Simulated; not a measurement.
# TaS2: the cost of one run

Method: DFT PBE+D3(BJ), scalar-relativistic, plane waves, PAW.

## (1) The starting structure

The structure is hexagonal, space group P-6m2 (No. 187). Conventional cell: a = 3.314 Å, b = 3.314 Å, c = 20.116 Å, α = 90.00°, β = 90.00°, γ = 120.00°. Around S (site symmetry 3m) lie 3 Ta at 2.47 Å. Ta (site symmetry -6m2) has 6 S at 2.47 Å as nearest neighbours.

Structure file:

```xyz
3
Lattice="3.3140 0.0000 0.0000 -1.6570 2.8700 0.0000 0.0000 0.0000 20.1162" Properties=species:S:1:pos:R:3 pbc="T T T"
S     1.6570    0.9567    8.5000
Ta    0.0000    0.0000   10.0581
S     1.6570    0.9567   11.6162
```

Free-standing sheet.

## (2) Relaxing the sheet and its cell in the plane

Contents of input.yaml:

```yaml
crystal:
  lattice:
    - [3.31400078, 0.0, 0.0]
    - [-1.65700039, 2.87000887, 0.0]
    - [0.0, 0.0, 20.1161871178]
  atoms:
    - { symbol: S, position: [0.66666667, 0.33333333, 0.4225452841] }
    - { symbol: Ta, position: [0.0, 0.0, 0.5] }
    - { symbol: S, position: [0.66666667, 0.33333333, 0.5774547159] }
basis:
  ecutwfc: 420.0
  fft_grid_basis: typed
kpoints:
  mp_grid: { grid: [12, 12, 1] }
hamiltonian:
  xc: pbe
  dispersion: d3bj
  pseudopotentials: { kind: paw }
scf:
  occupations: { method: gaussian, width: 0.05 }
output:
  forces: true
  eigenvalues: true
  stress: true
efield:
  axis: 3
  dipole_correction: true
  ramp_width: 0.04
relax:
  adjacent_minimum: "off"
  f_tol: 0.02
  max_steps: 60
  cell: { fix: [c, alpha, beta], stress_tol: 0.05 }
```

The run is started by

```bash
> dft run input.yaml --threads 1 --pin off --max-ram 2211MiB --backend cpu --events-out ev --progress --plain --runs-dir out
```

**Question.** How long does this run take on 1 thread of Arm Neoverse N1, shared host, and how much memory does it need?

About 47 s, with a peak of 0.38 GiB.
